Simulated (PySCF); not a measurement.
# BrCl: excited-state relaxation, vibronic structure

What do calculations give for the excited-state relaxation, vibronic structure of BrCl (`ClBr`)?

Computed with PySCF 2.14.0 and routines of our own; the level stands in each step. Atoms count from 0.

## 1. The starting structure

2 atoms, charge 0, multiplicity 1; geometry from: GFN2-xTB.

## 2. Optimising the geometry at PBE0/def2-TZVP

The job: settings as JSON, then the geometry in Å.

```
{"job": {"xc": "PBE0", "basis": "def2-TZVP", "grid": 1, "kind": "geom"}, "charge": 0, "multiplicity": 1}
Cl     1.069195    -0.002889    -0.002844
Br    -1.066438     0.004158    -0.011304
```

On the command line:

```console
> OMP_NUM_THREADS=1 python excited_run.py task.json out
```

One launch serves the whole session: the jobs run in the order shown.

The log of the run:

```text
step   0  E = -3033.89819601  max force = 0.000898
step   1  E = -3033.89820690  max force = 0.000463
step   2  E = -3033.89820773  max force = 0.000220
optimisation converged
```

Run time: 3.5 s. Hardware: 1 thread of INTEL XEON PLATINUM 8581C at 2.10GHz, shared host; peak memory 0.37 GiB.

Step by step:

```csv
step,energy from step 0 (eV),largest force component (eV/Å)
0,0.0000,0.0462
1,-0.0003,0.0238
2,-0.0003,0.0113
```

The bond:

```
   bond  before (Å)  after (Å)  change (Å)
Cl0–Br1       2.136      2.133      -0.003
```

The next job starts from the end point, and lists it.

```
                         at the end point         value
  point group (found at 0.08 Å tolerance)         Cinfv
rotational constants (GHz, main isotopes)  4.584, 4.584
                        dipole moment (D)          0.45
```

## 3. Excited-state relaxation: TDA PBE0/def2-TZVP

The job: settings as JSON, then the geometry in Å.

```
{"job": {"kind": "xopt", "state": "S1", "method": "TDA", "freq": true, "xc": "PBE0", "basis": "def2-TZVP", "grid": 1}, "charge": 0, "multiplicity": 1}
Cl     0.520628    -0.550503     0.743676
Br    -0.518502     0.552080    -0.757645
```

With the program's defaults for keys left out, this is: TDA PBE0/def2-TZVP excited-state geometry optimisation, gas phase.

The log of the run:

```text
final grid: 13648 points
cycle   1  E = -3033.8864216086  dE = -9.170e-01  |g| = 3.422e-01  |ddm| = 1.490e+00
cycle   2  E = -3033.8830524313  dE =  3.369e-03  |g| = 3.273e-01  |ddm| = 3.539e-01
cycle   3  E = -3033.8971538618  dE = -1.410e-02  |g| = 6.160e-02  |ddm| = 2.550e-01
cycle   4  E = -3033.8981484904  dE = -9.946e-04  |g| = 1.440e-02  |ddm| = 6.727e-02
cycle   5  E = -3033.8982060011  dE = -5.751e-05  |g| = 2.614e-03  |ddm| = 1.355e-02
cycle   6  E = -3033.8982076859  dE = -1.685e-06  |g| = 4.717e-04  |ddm| = 2.198e-03
cycle   7  E = -3033.8982077347  dE = -4.884e-08  |g| = 4.940e-05  |ddm| = 3.303e-04
cycle   8  E = -3033.8982077352  dE = -4.907e-10  |g| = 6.702e-06  |ddm| = 6.364e-05
converged SCF energy = -3033.8982077352

vertical S1 at the ground-state geometry: 3.3272 eV
step    E(state)/Eh    max force   excitation/eV  root
  0   -3033.77681220   0.073294     3.3031      1
  1   -3033.80118300   0.023140     2.3476      1
  2   -3033.80465206   0.011485     2.0484      1
  3   -3033.80599516   0.002922     1.7927      1
  4   -3033.80611031   0.000535     1.7160      1
  5   -3033.80613794   0.000813     1.6885      1
  6   -3033.80616167   0.002200     1.6520      1
  7   -3033.80618616   0.001227     1.6804      1
  8   -3033.80619352   0.000110     1.7196      1
optimisation converged
vertical emission 1.7196 eV, adiabatic 2.5038 eV, Stokes shift 1.6076 eV, reorganisation 0.8233 (excited) and 0.7842 eV (ground)
zero-point change -0.0115 eV, 0-0 energy 2.4924 eV
frequencies of the excited state (cm-1): 275
```

Wall time 50 s (1 thread of INTEL XEON PLATINUM 8581C at 2.10GHz, shared host); peak memory 0.39 GiB.

In short:

| quantity | value |
| --- | --- |
| vertical absorption, S1 | 3.33 eV |
| adiabatic energy, S1 | 2.50 eV |
| vertical emission, S1 | 1.72 eV |
| Stokes shift, S1 | 1.61 eV |
| geometry moved (RMSD), S1 | 0.202 Å |

Bonds of the start that changed most:

| bond | start (Å) | end (Å) |
| --- | --- | --- |
| Cl0–Br1 | 2.133 | 2.510 |

## 4. Excited-state relaxation: UKS PBE0/def2-TZVP

The job: settings as JSON, then the geometry in Å.

```
{"job": {"kind": "xopt", "state": "T1", "method": "UKS", "freq": true, "xc": "PBE0", "basis": "def2-TZVP", "grid": 1}, "charge": 0, "multiplicity": 1}
Cl     0.520628    -0.550503     0.743676
Br    -0.518502     0.552080    -0.757645
```

Method: UKS PBE0/def2-TZVP excited-state geometry optimisation, gas phase.

The log of the run:

```text
final grid: 13648 points
cycle   1  E = -3033.8864216086  dE = -9.170e-01  |g| = 3.422e-01  |ddm| = 1.490e+00
cycle   2  E = -3033.8830524313  dE =  3.369e-03  |g| = 3.273e-01  |ddm| = 3.539e-01
cycle   3  E = -3033.8971538618  dE = -1.410e-02  |g| = 6.160e-02  |ddm| = 2.550e-01
cycle   4  E = -3033.8981484904  dE = -9.946e-04  |g| = 1.440e-02  |ddm| = 6.727e-02
cycle   5  E = -3033.8982060011  dE = -5.751e-05  |g| = 2.614e-03  |ddm| = 1.355e-02
cycle   6  E = -3033.8982076859  dE = -1.685e-06  |g| = 4.717e-04  |ddm| = 2.198e-03
cycle   7  E = -3033.8982077347  dE = -4.884e-08  |g| = 4.940e-05  |ddm| = 3.303e-04
cycle   8  E = -3033.8982077352  dE = -4.907e-10  |g| = 6.702e-06  |ddm| = 6.364e-05
converged SCF energy = -3033.8982077352

vertical T1 at the ground-state geometry: 2.5284 eV
step    E(state)/Eh    max force   <S^2>
  0   -3033.80614160   0.071142    2.0060
  1   -3033.82941343   0.021289    2.0064
  2   -3033.83235237   0.010619    2.0065
  3   -3033.83348992   0.002577    2.0066
  4   -3033.83357946   0.000432    2.0066
  5   -3033.83360621   0.000913    2.0066
  6   -3033.83362205   0.002447    2.0066
  7   -3033.83364536   0.001818    2.0066
  8   -3033.83366077   0.000978    2.0066
  9   -3033.83365826   0.000101    2.0066
optimisation converged
vertical emission 1.0219 eV, adiabatic 1.7565 eV, Stokes shift 1.5065 eV, reorganisation 0.7719 (excited) and 0.7346 eV (ground)
zero-point change -0.0111 eV, 0-0 energy 1.7454 eV
frequencies of the excited state (cm-1): 281
```

It took 33 s on 1 thread of INTEL XEON PLATINUM 8581C at 2.10GHz, shared host; peak memory 0.4 GiB.

In short:

| quantity | value |
| --- | --- |
| vertical gap at the ground-state geometry, T1 | 2.53 eV |
| adiabatic energy, T1 | 1.76 eV |
| vertical gap at the relaxed geometry, T1 | 1.02 eV |
| difference of the two gaps, T1 | 1.51 eV |
| geometry moved (RMSD), T1 | 0.194 Å |

Bonds of the start that changed most:

| bond | start (Å) | end (Å) |
| --- | --- | --- |
| Cl0–Br1 | 2.133 | 2.494 |

## 5. Excited-state relaxation: TDA PBE0/def2-TZVP

The job: settings as JSON, then the geometry in Å.

```
{"job": {"kind": "xopt", "state": "T1", "method": "TDA", "xc": "PBE0", "basis": "def2-TZVP", "grid": 1}, "charge": 0, "multiplicity": 1}
Cl     0.520628    -0.550503     0.743676
Br    -0.518502     0.552080    -0.757645
```

Level: TDA PBE0/def2-TZVP excited-state geometry optimisation, gas phase.

The log of the run:

```text
final grid: 13648 points
cycle   1  E = -3033.8864216086  dE = -9.170e-01  |g| = 3.422e-01  |ddm| = 1.490e+00
cycle   2  E = -3033.8830524313  dE =  3.369e-03  |g| = 3.273e-01  |ddm| = 3.539e-01
cycle   3  E = -3033.8971538618  dE = -1.410e-02  |g| = 6.160e-02  |ddm| = 2.550e-01
cycle   4  E = -3033.8981484904  dE = -9.946e-04  |g| = 1.440e-02  |ddm| = 6.727e-02
cycle   5  E = -3033.8982060011  dE = -5.751e-05  |g| = 2.614e-03  |ddm| = 1.355e-02
cycle   6  E = -3033.8982076859  dE = -1.685e-06  |g| = 4.717e-04  |ddm| = 2.198e-03
cycle   7  E = -3033.8982077347  dE = -4.884e-08  |g| = 4.940e-05  |ddm| = 3.303e-04
cycle   8  E = -3033.8982077352  dE = -4.907e-10  |g| = 6.702e-06  |ddm| = 6.364e-05
converged SCF energy = -3033.8982077352

vertical T1 at the ground-state geometry: 2.4485 eV
step    E(state)/Eh    max force   excitation/eV  root
  0   -3033.80909051   0.072161     2.4247      1
  1   -3033.83298213   0.021417     1.4746      1
  2   -3033.83594395   0.010712     1.2051      1
  3   -3033.83710040   0.002578     0.9701      1
  4   -3033.83719324   0.000407     0.9041      1
  5   -3033.83722141   0.000900     0.8778      1
  6   -3033.83724481   0.002081     0.8512      1
  7   -3033.83726482   0.001144     0.8773      1
  8   -3033.83726666   0.000069     0.9123      1
optimisation converged
vertical emission 0.9123 eV, adiabatic 1.6583 eV, Stokes shift 1.5362 eV, reorganisation 0.7902 (excited) and 0.7460 eV (ground)
```

Run time: 19 s. Hardware: 1 thread of INTEL XEON PLATINUM 8581C at 2.10GHz, shared host; peak memory 0.4 GiB.

From this job:

| quantity | value |
| --- | --- |
| vertical gap at the ground-state geometry, T1 | 2.45 eV |
| adiabatic energy, T1 | 1.66 eV |
| vertical gap at the relaxed geometry, T1 | 0.91 eV |
| difference of the two gaps, T1 | 1.54 eV |
| geometry moved (RMSD), T1 | 0.196 Å |

Bonds of the start that changed most:

```csv
bond,start (Å),end (Å)
Cl0–Br1,2.133,2.498
```

## 6. Vibronic structure: TDA PBE0/def2-TZVP

The job: settings as JSON, then the geometry in Å.

```
{"job": {"kind": "vib", "tda": true, "freq": true, "xc": "PBE0", "basis": "def2-TZVP", "grid": 1}, "charge": 0, "multiplicity": 1}
Cl     0.520628    -0.550503     0.743676
Br    -0.518502     0.552080    -0.757645
```

With the program's defaults for keys left out, this is: TDA PBE0/def2-TZVP vertical-gradient vibronic structure (displaced harmonic oscillators, Condon), gas phase.

The log of the run:

```text
final grid: 13648 points
cycle   1  E = -3033.8864216086  dE = -9.170e-01  |g| = 3.422e-01  |ddm| = 1.490e+00
cycle   2  E = -3033.8830524313  dE =  3.369e-03  |g| = 3.273e-01  |ddm| = 3.539e-01
cycle   3  E = -3033.8971538618  dE = -1.410e-02  |g| = 6.160e-02  |ddm| = 2.550e-01
cycle   4  E = -3033.8981484904  dE = -9.946e-04  |g| = 1.440e-02  |ddm| = 6.727e-02
cycle   5  E = -3033.8982060011  dE = -5.751e-05  |g| = 2.614e-03  |ddm| = 1.355e-02
cycle   6  E = -3033.8982076859  dE = -1.685e-06  |g| = 4.717e-04  |ddm| = 2.198e-03
cycle   7  E = -3033.8982077347  dE = -4.884e-08  |g| = 4.940e-05  |ddm| = 3.303e-04
cycle   8  E = -3033.8982077352  dE = -4.907e-10  |g| = 6.702e-06  |ddm| = 6.364e-05
converged SCF energy = -3033.8982077352

Singlet excitations (eV, f): 3.327 (0.0002)  3.327 (0.0002)  5.895 (0.0004)  5.895 (0.0004)  9.583 (0.6802)  11.888 (0.0100)

State S1  3.3272 eV  f = 0.00025  H->L 1.00
  relaxed dipole 0.479 D, largest gradient of the excitation energy 0.0749 Eh/bohr
  mode    cm-1        S   lambda/meV  Raman
    1    459.8   13.9432     794.9   1.000
  reorganisation energy 0.7949 eV, total S 13.943, 0-0 2.5323 eV

State S5  9.5829 eV  f = 0.68018  H-4->L 0.81
  relaxed dipole 0.004 D, largest gradient of the excitation energy 0.0733 Eh/bohr
  mode    cm-1        S   lambda/meV  Raman
    1    459.8   13.3593     761.6   1.000
  reorganisation energy 0.7616 eV, total S 13.359, 0-0 8.8213 eV

State T1  2.4485 eV  f = 0.00000  H->L 0.99
  relaxed dipole 0.580 D, largest gradient of the excitation energy 0.0738 Eh/bohr
  mode    cm-1        S   lambda/meV  Raman
    1    459.8   13.5243     771.0   1.000
  reorganisation energy 0.7710 eV, total S 13.524, 0-0 1.6774 eV
```

It took 3.2 s on 1 thread of INTEL XEON PLATINUM 8581C at 2.10GHz, shared host; peak memory 0.43 GiB.

## 7. Summary of results

```
                                                                                          quantity                      value
                                                                                       point group                      Cinfv
                                                              rotational constants (main isotopes)             4.58, 4.58 GHz
                                              vertical absorption, S1 (step 3, TDA PBE0/def2-TZVP)                    3.33 eV
                                                 adiabatic energy, S1 (step 3, TDA PBE0/def2-TZVP)                    2.50 eV
                                                vertical emission, S1 (step 3, TDA PBE0/def2-TZVP)                    1.72 eV
                                                     Stokes shift, S1 (step 3, TDA PBE0/def2-TZVP)                    1.61 eV
                        vertical gap at the ground-state geometry, T1 (step 4, UKS PBE0/def2-TZVP)                    2.53 eV
                                                 adiabatic energy, T1 (step 4, UKS PBE0/def2-TZVP)                    1.76 eV
                             vertical gap at the relaxed geometry, T1 (step 4, UKS PBE0/def2-TZVP)                    1.02 eV
                                       difference of the two gaps, T1 (step 4, UKS PBE0/def2-TZVP)                    1.51 eV
                        vertical gap at the ground-state geometry, T1 (step 5, TDA PBE0/def2-TZVP)                    2.45 eV
                                                 adiabatic energy, T1 (step 5, TDA PBE0/def2-TZVP)                    1.66 eV
                             vertical gap at the relaxed geometry, T1 (step 5, TDA PBE0/def2-TZVP)                    0.91 eV
                                       difference of the two gaps, T1 (step 5, TDA PBE0/def2-TZVP)                    1.54 eV
S1: vertical, reorganisation, 0-0, total S (step 6, TDA PBE0/def2-TZVP, modes from PBE0/def2-TZVP)  3.33, 0.79, 2.53 eV; 13.9
S5: vertical, reorganisation, 0-0, total S (step 6, TDA PBE0/def2-TZVP, modes from PBE0/def2-TZVP)  9.58, 0.76, 8.82 eV; 13.4
T1: vertical, reorganisation, 0-0, total S (step 6, TDA PBE0/def2-TZVP, modes from PBE0/def2-TZVP)  2.45, 0.77, 1.68 eV; 13.5
```

With PBE0/def2-TZVP, its start was all but relaxed already: 2 steps gained 0.3 meV. Steps that list no spin-orbit terms leave them out, which matters at and beside the heavy atoms. In steps 3, 5 the driver flags a change of the state's leading configuration on relaxing; where it is real, start and end values belong to different states. In steps 3, 4, 6 the harmonic model is doubtful. In step 3 (excited-state relaxation), among the bonds Cl0–Br1 changes most, from 2.133 to 2.510 Å. In step 4 (excited-state relaxation), among the bonds Cl0–Br1 changes most, from 2.133 to 2.494 Å. In step 5 (excited-state relaxation), among the bonds Cl0–Br1 changes most, from 2.133 to 2.498 Å. Some states lie very close; unless symmetry makes them partners, their order is unsure. The vibronic model keeps the ground-state modes and shifts them along the gradient alone, so it can miss much of the relaxation that a full optimisation finds. ΔSCF (UKS) and response values aren't on one footing and may follow different states, so their differences aren't method errors alone, and singlets and triplets from the two don't rank.

Hardware used for the timed runs behind this: one thread of Intel Xeon Platinum 8375C. The machines were shared with other jobs.
